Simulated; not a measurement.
# DyW2: one candidate of a structure search

Where does this trial cell of DyW2 go when cell and atoms are let free?

Program: an electronic-structure code. Level of theory: DFT PBE, scalar-relativistic, plane waves, PAW; 4f electrons in the core of a trivalent norm-conserving potential. These are calculated values, not measurements.

2 further runs of the same task are left out: 2 that didn't finish. Runs told in other sessions of the task aren't counted.

### 1 The structure to begin with

The structure is cubic, space group Fm-3m (No. 225). The conventional cell has a = 6.790 Å, b = 6.790 Å, c = 6.790 Å, α = 90.00°, β = 90.00°, γ = 90.00°. Dy (site symmetry m-3m) is surrounded by 8 W at 2.94 Å. Around W (site symmetry -43m) lie 4 Dy at 2.94 Å.

Structure file:

```
Dy W
1.0
     0.00000    3.39486    3.39486
     3.39486    0.00000    3.39486
     3.39486    3.39486    0.00000
Dy W
1 2
Direct
  0.00000 0.00000 0.00000
  0.25000 0.25000 0.25000
  0.75000 0.75000 0.75000
```

A structure generator made this guess: species swapped into a database cell of Na2Te (Fm-3m, No. 225), with W on the Na sites and Dy on the Te sites. The dimensions are guesses.

### 2 A first look at the guess

File input.yaml:

```yaml
crystal:
  lattice:
    - [0.0, 3.39486094, 3.39486094]
    - [3.39486094, 0.0, 3.39486094]
    - [3.39486094, 3.39486094, 0.0]
  atoms:
    - { symbol: Dy, position: [0.0, 0.0, 0.0] }
    - { symbol: W, position: [0.25, 0.25, 0.25] }
    - { symbol: W, position: [0.75, 0.75, 0.75] }
basis:
  ecutwfc: 630
kpoints:
  mp_grid: { grid: [4, 4, 4] }
hamiltonian:
  xc: pbe
  pseudopotentials:
    kind: paw
    paw: { Dy: "pseudopotentials/pbe/nc/lanthanide_3plus/Dy.nc.paw" }
scf:
  occupations: { method: gaussian, width: 0.1 }
  lower_state_search: "off"
output:
  forces: true
  stress: true
  eigenvalues: true
```

On the command line:

```
$ dft run input.yaml --threads 1 --pin off --max-ram 2560MiB --backend cpu --events-out ev --progress --plain --runs-dir out
```

Output, cut to the lines that bear on the results:

```text
[...]
SCF converged after 9 iterations
Free energy (F): -21943.698423 eV
[...]
E sigma→0 (E₀):  -21943.686615 eV
Entropy (-TS):   -0.023616 eV (-7.872 meV/atom)
Fermi energy:    11.919694 eV
[...]
--- Forces (eV/Å), atoms counted from 1 ---
  atom   1  Dy    -0.00000000     0.00000000    -0.00000000
  atom   2  W      0.00000000    -0.00000000     0.00000000
  atom   3  W     -0.00000000    -0.00000000     0.00000000
[...]
--- Stress (GPa, compression-positive) ---
      -11.642708       0.000000       0.000000
       -0.000000     -11.642708      -0.000000
        0.000000       0.000000     -11.642708
  P = ⅓ Tr σ = -11.6427 GPa (-116.427 kbar)
--- Band table (eV; the first three rows and the last of 8) ---
  k-point 0: bands = ["-62.0541", "-62.0452", "-33.7459", "-26.2775", "-26.2775", "-26.2775", "-26.1995", "-26.1995", "-26.1995", "-9.7600", "-9.7600", "-9.7600", "6.0368", "9.4888", "9.4888", "10.9338", "10.9338", "10.9338", "12.1179", "12.1179", "12.1179", "14.4104", "14.4104", "14.4104"]
[...]
```

Run time: 2.6 s. Hardware: 1 thread of Intel Xeon at 2.70GHz, shared host; peak memory 0.35 GiB.

Read-out: pressure -11.6 GPa, largest force 0.00 eV/Å, gap on this mesh none (metal). A guess like this is first relaxed loosely on the coarse mesh.

### 3 A loose first relaxation

input.yaml, as its differences from that of step 2:

```diff
@@ -25 +25,6 @@
   eigenvalues: true
+relax:
+  adjacent_minimum: "off"
+  f_tol: 0.04
+  max_steps: 70
+  cell: { stress_tol: 0.4 }
```

On the command line:

```
$ dft run input.yaml --threads 1 --pin off --max-ram 2560MiB --backend cpu --events-out ev --progress --plain --runs-dir out
```

Output:

```text
Warning: RAYON_NUM_THREADS=1 ignored (pool sized by the plan → 1); use --threads N
Dy: read from a norm-conserving record beside PAW files; such a site has no one-centre terms, and under a hybrid no exact exchange with its core (scaled_semilocal), whatever hamiltonian.pseudopotentials.frozen_core_exchange says
Engine: dft, x86_64-unknown-linux-gnu
Pseudopotentials: kind: paw
Pseudopotential: Dy, nc, valence charge 11, recommended cutoff 625.861884 eV (normal), <dir>
Pseudopotential: W, paw, valence charge 14, recommended cutoff 420 eV (normal), W.paw
Functional definition: PBE
  parameter kappa = 0.804
  parameter beta = 0.06672455060314922
  exchange = pbe_x(kappa = kappa, mu = beta*pi^2/3)
  correlation = pbe_c(beta = beta)
Crystal: 3 atoms, lattice volume = 78.252 Å³
Basis set: ecut = 630 eV, 2741 PW (Γ), exchange–correlation on 80×80×80 points (8 copies of the dense FFT grid, shifted against one another)
Bands: 24, of which v1, the nominal top of the filled ones, is band 20 counted from 1 (19 counted from 0)
Symmetry: 48 space group operations
Space group: Fm-3m (ITA 225), of the structure as read, at distance tolerance 4.3e-5 Å
k-points: 8 of 64
Non-local potential: Dy, projectors of the file, l = 0: 2, l = 1: 2, l = 2: 2, l = 3: 1
Non-local potential: W, projectors of the file, l = 0: 3, l = 1: 2, l = 2: 2, l = 3: 1
PAW form: soft (Blöchl's): semilocal exchange-correlation on the pseudo side does not see the compensation charge
PAW one-centre angular grid: W, 590 points (default); XC on 64 Gauss nodes
Initial density: superposition of atomic densities (chi_scale 0.1, normalization cell, long waves kept (reshape's long-wave potential 0.00 eV rms))
Initial wavefunctions: pseudopotential atomic-orbital guess
Functional: x = pbe(κ = 0.804, μ = 0.2195149727645171), c = pbe(β = 0.06672455060314922)
SCF iter   1: F=—  HF=-21947.762095 eV  |F-HF|=—  |Δ(HF+E_count)|=         —  Δρ=1.05e-1  dr2=2.13e1  ethr=3.10e-3  ⟨swp⟩=6.0  Hψ=908  notcnv=0
preconditioner: auto → Kerker (q_TF=auto, 2.429 Å⁻¹)  [metal: Δε(μ)=0.093 eV  Ē_g=2.868 eV  σ=0.100 eV  W_gap=0.49  n_scr=14 (ndim 8)  ℏωp=16.3 eV  f_vac=0.000  D(μ)=3.73/eV (n_scr^D=26)]
SCF iter   2: F=—  HF=-21944.029455 eV  |F-HF|=—  |Δ(HF+E_count)|=    3.73e0  Δρ=3.04e-2  dr2=1.68e0  ethr=3.10e-3  ⟨swp⟩=4.4  Hψ=543  notcnv=0  defer=3
SCF iter   3: F=—  HF=-21943.714381 eV  |F-HF|=—  |Δ(HF+E_count)|=   3.15e-1  Δρ=6.92e-3  dr2=7.36e-2  ethr=3.10e-3  ⟨swp⟩=3.2  Hψ=337  notcnv=0  defer=2
SCF iter   4: F=—  HF=-21943.699473 eV  |F-HF|=—  |Δ(HF+E_count)|=   1.49e-2  Δρ=2.08e-3  dr2=7.32e-3  ethr=1.89e-4  ⟨swp⟩=3.1  Hψ=389  notcnv=0  defer=1
SCF iter   5: F=—  HF=-21943.698375 eV  |F-HF|=—  |Δ(HF+E_count)|=   1.10e-3  Δρ=7.97e-4  dr2=1.20e-3  ethr=1.88e-5  ⟨swp⟩=2.6  Hψ=316  notcnv=0  defer=1
SCF iter   6: F=—  HF=-21943.698372 eV  |F-HF|=—  |Δ(HF+E_count)|=   3.07e-6  Δρ=2.80e-4  dr2=1.12e-4  ethr=3.07e-6  ⟨swp⟩=2.2  Hψ=284  notcnv=0  defer=1
SCF iter   7: F=—  HF=-21943.698424 eV  |F-HF|=—  |Δ(HF+E_count)|=   5.19e-5  Δρ=5.25e-5  dr2=1.88e-6  ethr=2.87e-7  ⟨swp⟩=3.0  Hψ=340  notcnv=0  defer=1
SCF iter   8: F=—  HF=-21943.698423 eV  |F-HF|=—  |Δ(HF+E_count)|=   1.05e-6  Δρ=1.20e-5  dr2=1.29e-7  ethr=4.82e-9  ⟨swp⟩=2.8  Hψ=329  notcnv=0  defer=1
SCF iter   9: F=-21943.698423 eV  HF=-21943.698423 eV  |F-HF|=2.55e-10  |Δ(HF+E_count)|=   1.61e-7  Δρ=2.44e-6  dr2=6.95e-9  ethr=2.56e-10  ⟨swp⟩=10.2  Hψ=1021  notcnv=0
SCF 1 converged in 9 iterations: F = -21943.698423 eV  dr2 = 6.95e-9
relax step   1: F+E_penalty+E_count = -21943.69842326 eV  Δ(F+E_penalty+E_count) = +0.000e0 eV  max|allowed force component| = 1.850e-17 eV/Å  Δτ_max = 0.0000 Å  P = -11.643 GPa  Ω = 78.252 Å³  (9 SCF iters, dr2 threshold 1.00e-7 eV, accepted)
Crystal: 3 atoms, lattice volume = 67.357 Å³
Basis set: ecut = 630 eV, 2421 PW (Γ), exchange–correlation on 80×80×80 points (8 copies of the dense FFT grid, shifted against one another)
Initial density: handed on by an earlier stage of this run
Initial wavefunctions: those handed on with the density
iter 1 solved again at ethr=5.46e-4 eV; its pass at ethr=3.10e-3 eV (dr2=2.13e-1 eV) is discarded
SCF iter   1: F=—  HF=-21944.226068 eV  |F-HF|=—  |Δ(HF+E_count)|=         —  Δρ=1.21e-2  dr2=2.13e-1  ethr=5.46e-4  ⟨swp⟩=1.5  Hψ=1415  notcnv=0
preconditioner: auto → none  [insulator: Δε(μ)=0.112 eV  Ē_g=2.874 eV  σ=0.100 eV  W_gap=0.56  n_scr=14 (ndim 8)  ℏωp=17.5 eV  f_vac=0.000  D(μ)=3.58/eV (n_scr^D=26)  ε∞_Penn≈38.2]
SCF iter   2: F=—  HF=-21944.181777 eV  |F-HF|=—  |Δ(HF+E_count)|=   4.43e-2  Δρ=5.52e-3  dr2=4.03e-2  ethr=5.46e-4  ⟨swp⟩=3.0  Hψ=372  notcnv=0
SCF iter   3: F=—  HF=-21944.171326 eV  |F-HF|=—  |Δ(HF+E_count)|=   1.05e-2  Δρ=1.85e-3  dr2=1.76e-3  ethr=1.03e-4  ⟨swp⟩=3.0  Hψ=295  notcnv=0
SCF iter   4: F=—  HF=-21944.170996 eV  |F-HF|=—  |Δ(HF+E_count)|=   3.30e-4  Δρ=3.62e-4  dr2=6.91e-5  ethr=4.50e-6  ⟨swp⟩=2.6  Hψ=356  notcnv=0
SCF iter   5: F=—  HF=-21944.170956 eV  |F-HF|=—  |Δ(HF+E_count)|=   4.01e-5  Δρ=1.18e-4  dr2=5.21e-6  ethr=1.77e-7  ⟨swp⟩=3.0  Hψ=399  notcnv=0
SCF iter   6: F=-21944.170955 eV  HF=-21944.170955 eV  |F-HF|=1.02e-7  |Δ(HF+E_count)|=   6.94e-7  Δρ=1.45e-5  dr2=2.16e-7  ethr=7.69e-10  ⟨swp⟩=7.4  Hψ=1176  notcnv=0
the search or the solves at the SCF's close seem to have found levels that the self-consistency loop had missed (the run counts 1). By its estimate they hold under 1e-12 electrons; where the run keeps them, the occupations were computed again with them
SCF 2 converged in 6 iterations: F = -21944.170955 eV  dr2 = 2.16e-7
relax step   2: F+E_penalty+E_count = -21944.17095515 eV  Δ(F+E_penalty+E_count) = -4.725e-1 eV  max|allowed force component| = 4.318e-17 eV/Å  Δτ_max = 0.0000 Å  P = -0.670 GPa  Ω = 67.357 Å³  energy of the carried Pulay correction = +3.235e-3 eV  (6 SCF iters, dr2 threshold 3.00e-7 eV, accepted)
Crystal: 3 atoms, lattice volume = 66.789 Å³
iter 1 solved again at ethr=1.17e-6 eV; its pass at ethr=3.10e-3 eV (dr2=4.57e-4 eV) is discarded
SCF iter   1: F=—  HF=-21944.172164 eV  |F-HF|=—  |Δ(HF+E_count)|=         —  Δρ=6.33e-4  dr2=5.52e-4  ethr=1.17e-6  ⟨swp⟩=3.0  Hψ=1171  notcnv=0
preconditioner: auto → none  [insulator: Δε(μ)=0.105 eV  Ē_g=2.869 eV  σ=0.100 eV  W_gap=0.52  n_scr=14 (ndim 8)  ℏωp=17.6 eV  f_vac=0.000  D(μ)=4.66/eV (n_scr^D=58)  ε∞_Penn≈38.6]
SCF iter   2: F=—  HF=-21944.172044 eV  |F-HF|=—  |Δ(HF+E_count)|=   1.20e-4  Δρ=2.92e-4  dr2=1.00e-4  ethr=1.17e-6  ⟨swp⟩=3.1  Hψ=311  notcnv=0
SCF iter   3: F=—  HF=-21944.172018 eV  |F-HF|=—  |Δ(HF+E_count)|=   2.57e-5  Δρ=9.90e-5  dr2=5.63e-6  ethr=2.57e-7  ⟨swp⟩=3.5  Hψ=353  notcnv=0
iter 4 did not close the SCF: its close was put off for the readings that it lacked (scf_convergence_deferred on its scf_iter line)
SCF iter   4: F=-21944.172017 eV  HF=-21944.172017 eV  |F-HF|=2.86e-8  |Δ(HF+E_count)|=   1.09e-6  Δρ=1.42e-5  dr2=6.53e-8  ethr=1.44e-8  ⟨swp⟩=2.5  Hψ=340  notcnv=0
iter 5 did not close the SCF: its close was put off for the readings that it lacked (scf_convergence_deferred on its scf_iter line)
SCF iter   5: F=-21944.172017 eV  HF=-21944.172017 eV  |F-HF|=8.15e-10  |Δ(HF+E_count)|=   1.43e-8  Δρ=3.52e-6  dr2=4.00e-9  ethr=1.67e-10  ⟨swp⟩=3.2  Hψ=411  notcnv=0
SCF iter   6: F=-21944.172017 eV  HF=-21944.172017 eV  |F-HF|=6.18e-11  |Δ(HF+E_count)|=   1.53e-9  Δρ=4.97e-7  dr2=1.18e-10  ethr=1.03e-11  ⟨swp⟩=3.5  Hψ=789  notcnv=0
SCF 3 converged in 6 iterations: F = -21944.172017 eV  dr2 = 1.18e-10
relax step   3: F+E_penalty+E_count = -21944.17201706 eV  Δ(F+E_penalty+E_count) = -1.062e-3 eV  max|allowed force component| = 9.869e-17 eV/Å  Δτ_max = 0.0000 Å  P = +0.180 GPa  Ω = 66.789 Å³  energy of the carried Pulay correction = +3.417e-3 eV  (6 SCF iters, dr2 threshold 3.00e-7 eV, accepted)
Initial wavefunctions: pseudopotential atomic-orbital guess (no wavefunctions were taken with the density)
iter 1 solved again at ethr=7.55e-8 eV; its pass at ethr=3.10e-3 eV (dr2=2.94e-5 eV) is discarded
SCF iter   1: F=—  HF=-21944.170825 eV  |F-HF|=—  |Δ(HF+E_count)|=         —  Δρ=1.48e-4  dr2=1.05e-6  ethr=7.55e-8  ⟨swp⟩=5.9  Hψ=1678  notcnv=0
preconditioner: auto → none  [insulator: Δε(μ)=0.103 eV  Ē_g=2.868 eV  σ=0.100 eV  W_gap=0.51  n_scr=14 (ndim 8)  ℏωp=17.6 eV  f_vac=0.000  D(μ)=4.73/eV (n_scr^D=58)  ε∞_Penn≈38.7]
SCF iter   2: F=—  HF=-21944.170830 eV  |F-HF|=—  |Δ(HF+E_count)|=   4.68e-6  Δρ=7.36e-5  dr2=2.43e-7  ethr=2.68e-9  ⟨swp⟩=2.6  Hψ=298  notcnv=0
SCF iter   3: F=—  HF=-21944.170831 eV  |F-HF|=—  |Δ(HF+E_count)|=   9.06e-7  Δρ=8.92e-6  dr2=7.41e-8  ethr=6.23e-10  ⟨swp⟩=2.8  Hψ=360  notcnv=0
iter 4 did not close the SCF: its close was put off for the readings that it lacked (scf_convergence_deferred on its scf_iter line)
SCF iter   4: F=-21944.170831 eV  HF=-21944.170831 eV  |F-HF|=3.78e-10  |Δ(HF+E_count)|=   1.25e-8  Δρ=2.29e-6  dr2=1.11e-9  ethr=1.90e-10  ⟨swp⟩=3.0  Hψ=325  notcnv=0
iter 5 did not close the SCF: its close was put off for the readings that it lacked (scf_convergence_deferred on its scf_iter line)
SCF iter   5: F=-21944.170831 eV  HF=-21944.170831 eV  |F-HF|=3.27e-11  |Δ(HF+E_count)|=  9.60e-10  Δρ=5.07e-7  dr2=3.32e-11  ethr=2.86e-12  ⟨swp⟩=3.0  Hψ=382  notcnv=0
SCF iter   6: F=-21944.170831 eV  HF=-21944.170831 eV  |F-HF|=7.28e-12  |Δ(HF+E_count)|=  4.73e-11  Δρ=4.88e-8  dr2=3.89e-13  ethr=1.00e-12  ⟨swp⟩=4.8  Hψ=814  notcnv=0
SCF 4 converged in 6 iterations: F = -21944.170831 eV  dr2 = 3.89e-13
relax step   4: F+E_penalty+E_count = -21944.17083086 eV  Δ(F+E_penalty+E_count) = +1.186e-3 eV  max|allowed force component| = 1.264e-16 eV/Å  Δτ_max = 0.0000 Å  P = +0.131 GPa  Ω = 66.789 Å³  stress off target by 1.31e-1 GPa  SCF on the basis re-selected at this cell (its energy is not comparable with the rows above)  (6 SCF iters)
basis re-selected at this cell: Δ(F+E_penalty+E_count) = +1.186e-3 eV, ΔP = -0.049 GPa vs the last step (what re-selecting the basis moved, of the pressure what is left beyond the Pulay correction that the steps carried, after the strain that the cell walked since its last selection, with what the two solves' SCF thresholds leave and, on support functions, any second-order correction that the steps lacked; it is no measure of the basis error at this ecutwfc). This SCF's stress stands 1.31e-1 GPa from its target on what of the cell is left free (relax.cell.stress_tol is 4.00e-1 GPa) and its largest allowed force component is 1.26e-16 eV/Å (relax.f_tol is 4.00e-2 eV/Å): within both
SCF converged after 6 iterations
Free energy (F): -21944.170831 eV
Harris-Foulkes:  -21944.170831 eV  (|F-HF|=7.28e-12)
Internal energy: -21944.147165 eV  (E = F + TS)
E sigma→0 (E₀):  -21944.158998 eV
Entropy (-TS):   -0.023666 eV (-7.889 meV/atom)
Fermi energy:    14.591811 eV
--- Per-component energies (eV) ---
  E_band       = -432.924903
  E_kinetic    = 1188.326084
  E_local      = -2374.783537  (includes V_loc(G=0)·N_el)
  E_nonlocal   = 32.227103
  E_hartree    = 822.932246
  E_xc         = -828.077917
  E_vxc        = -674.077701  (∫ρ·V_xc dr)
  E_paw        = -17125.680376  (= ΣΔE_a)
  E_vpaw       = -250.481306  (= ΣTr[D̂ρ^β])
  E_aug_tail   = -0.000036  (compensation charges beyond the density's cutoff)
  E_ewald      = -3659.090731
  E_smearing   = -0.023666  (= −TS)
  E_closure    = 0.000000  (closes the sum)
  Σ components = -21944.170831   (vs F -21944.170831, Δ=0.00e0)
--- Forces (eV/Å), atoms counted from 1 ---
  atom   1  Dy    -0.00000000     0.00000000     0.00000000
  atom   2  W      0.00000000    -0.00000000    -0.00000000
  atom   3  W     -0.00000000     0.00000000     0.00000000
  max |Σ_I F_I| component: 6.48e-17 eV/Å
--- Stress (GPa, compression-positive) ---
        0.130972      -0.000000       0.000000
       -0.000000       0.130972       0.000000
        0.000000       0.000000       0.130972
  P = ⅓ Tr σ = 0.1310 GPa (1.310 kbar)
--- Band table (eV; the first three rows and the last of 8) ---
  k-point 0: bands = ["-59.2751", "-59.2547", "-30.8182", "-23.5789", "-23.5789", "-23.5789", "-23.4365", "-23.4365", "-23.4365", "-6.9957", "-6.9957", "-6.9957", "8.1786", "11.4280", "11.4280", "13.4515", "13.4515", "13.4515", "14.7292", "14.7292", "14.7292", "17.4746", "17.4746", "17.4746"]
  k-point 1: bands = ["-59.2721", "-59.2577", "-30.8238", "-23.5608", "-23.5593", "-23.5593", "-23.4585", "-23.4585", "-23.4465", "-7.0155", "-6.9846", "-6.9846", "9.1730", "11.8964", "11.8964", "12.8867", "13.4920", "13.4920", "14.2916", "14.5646", "14.5646", "15.8896", "15.9626", "15.9626"]
  k-point 2: bands = ["-59.2649", "-59.2648", "-30.8295", "-23.5139", "-23.5139", "-23.5116", "-23.5064", "-23.5064", "-23.4878", "-7.0323", "-6.9734", "-6.9734", "10.9804", "11.9333", "12.7719", "12.7719", "13.3732", "13.4089", "13.4089", "14.0618", "14.0618", "14.9914", "15.1693", "15.1693"]
  k-point 7: bands = ["-59.2648", "-59.2648", "-30.8334", "-23.6160", "-23.5761", "-23.5126", "-23.5126", "-23.4100", "-23.4064", "-7.0138", "-7.0138", "-6.9508", "11.2663", "11.2663", "11.8202", "12.7622", "13.8126", "13.8126", "13.9522", "14.6674", "14.6674", "15.1371", "15.7140", "16.9616"]
--- Relaxed structure (3 steps of the walk, 3 accepted, 1 SCFs on fresh bases) ---
  F+E_penalty+E_count = -21944.17083086 eV   max|allowed force component| = 1.264e-16 eV/Å   (the final SCF, on the basis selected at the relaxed cell)
  cell:  # Å, volume = 66.7889 Å³
    - [1.1719355675659855e-33, 3.2202638017671372, 3.2202638017671372]
    - [3.2202638017671372, -3.0317463595728756e-33, 3.2202638017671372]
    - [3.2202638017671372, 3.2202638017671372, -8.407363854277724e-34]
  atoms:
    - { symbol: Dy, position: [1.1229930006916685e-33, -1.010319435282857e-33, 1.483272635539075e-34] }
    - { symbol: W, position: [0.25, 0.25, 0.25] }
    - { symbol: W, position: [0.7499999999999999, 0.7499999999999999, 0.7499999999999999] }
```

Wall time 10 s (1 thread of Intel Xeon at 2.70GHz, shared host); peak memory 0.37 GiB.

Step by step:

| step | E - E(step 1) (eV/cell) | largest force component (eV/Å) | pressure (GPa) | volume (Å³) |
| --- | --- | --- | --- | --- |
| 1 | 0.0000 | 0.0000 | -11.64 | 78.25 |
| 2 | -0.4725 | 0.0000 | -0.67 | 67.36 |
| 3 | -0.4736 | 0.0000 | 0.18 | 66.79 |
| 4 | -0.4724 | 0.0000 | 0.13 | 66.79 |

Step 1 is the start. Step 4 repeats the geometry before it on a plane-wave basis chosen anew for that cell, so its energy need not be comparable with the rows above.

Lengths and angles in the start's conventional setting:

|  | before | after | change |
| --- | --- | --- | --- |
| a (Å) | 6.790 | 6.441 | -5.1 % |
| b (Å) | 6.790 | 6.441 | -5.1 % |
| c (Å) | 6.790 | 6.441 | -5.1 % |
| volume (Å³/atom) | 26.08 | 22.26 | -14.6 % |
| shortest distance (Å) | 2.940 | 2.789 | -5.1 % |
| space group (0.01 Å) | Fm-3m | Fm-3m | same |

Forces and stress were held to the start's 48 operations: a distortion of lower symmetry was not tested.

### 4 Another rough relaxation

The end of the coarse run is made exact in the group found at a tolerance of 0.06 Å and reduced to its primitive cell.

input.yaml, as its differences from that of step 3:

```diff
@@ -2,5 +2,5 @@
   lattice:
-    - [0.0, 3.39486094, 3.39486094]
-    - [3.39486094, 0.0, 3.39486094]
-    - [3.39486094, 3.39486094, 0.0]
+    - [0.0, 3.2202638018, 3.2202638018]
+    - [3.2202638018, 0.0, 3.2202638018]
+    - [3.2202638018, 3.2202638018, 0.0]
   atoms:
@@ -12,3 +12,3 @@
 kpoints:
-  mp_grid: { grid: [4, 4, 4] }
+  mp_grid: { grid: [6, 6, 6] }
 hamiltonian:
```

On the command line:

```
$ dft run input.yaml --threads 1 --pin off --max-ram 2560MiB --backend cpu --events-out ev --progress --plain --runs-dir out
```

Output, cut to the lines that bear on the results:

```text
[...]
relax step   4: F+E_penalty+E_count = -21944.28504967 eV  Δ(F+E_penalty+E_count) = +2.508e-4 eV  max|allowed force component| = 1.557e-16 eV/Å  Δτ_max = 0.0000 Å  P = -0.044 GPa  Ω = 65.905 Å³  stress off target by 4.40e-2 GPa  SCF on the basis re-selected at this cell (its energy is not [...]
SCF converged after 7 iterations
Free energy (F): -21944.285050 eV
[...]
E sigma→0 (E₀):  -21944.270134 eV
Entropy (-TS):   -0.029832 eV (-9.944 meV/atom)
Fermi energy:    14.820624 eV
[...]
--- Forces (eV/Å), atoms counted from 1 ---
  atom   1  Dy    -0.00000000     0.00000000    -0.00000000
  atom   2  W     -0.00000000    -0.00000000    -0.00000000
  atom   3  W     -0.00000000     0.00000000     0.00000000
[...]
--- Stress (GPa, compression-positive) ---
       -0.044019      -0.000000       0.000000
       -0.000000      -0.044019      -0.000000
        0.000000      -0.000000      -0.044019
  P = ⅓ Tr σ = -0.0440 GPa (-0.440 kbar)
--- Band table (eV; the first three rows and the last of 16) ---
[... band rows left out ...]
[...]
--- Relaxed structure (3 steps of the walk, 2 accepted, 1 SCFs on fresh bases) ---
  F+E_penalty+E_count = -21944.28504967 eV   max|allowed force component| = 1.557e-16 eV/Å   (the final SCF, on the basis selected at the relaxed cell)
  cell:  # Å, volume = 65.9055 Å³
    - [1.592303760279872e-34, 3.20600238106696, 3.20600238106696]
    - [3.20600238106696, 2.292917414803016e-34, 3.20600238106696]
    - [3.20600238106696, 3.20600238106696, -4.4584505287836436e-35]
  atoms:
    - { symbol: Dy, position: [8.345407309315546e-36, -1.8235299019577516e-35, 1.1590122437354248e-35] }
    - { symbol: W, position: [0.25, 0.25, 0.25] }
    - { symbol: W, position: [0.75, 0.75, 0.75] }
```

It took 14 s on 1 thread of Intel Xeon at 2.70GHz, shared host; peak memory 0.4 GiB.

(Continued in part 2 of 2.)
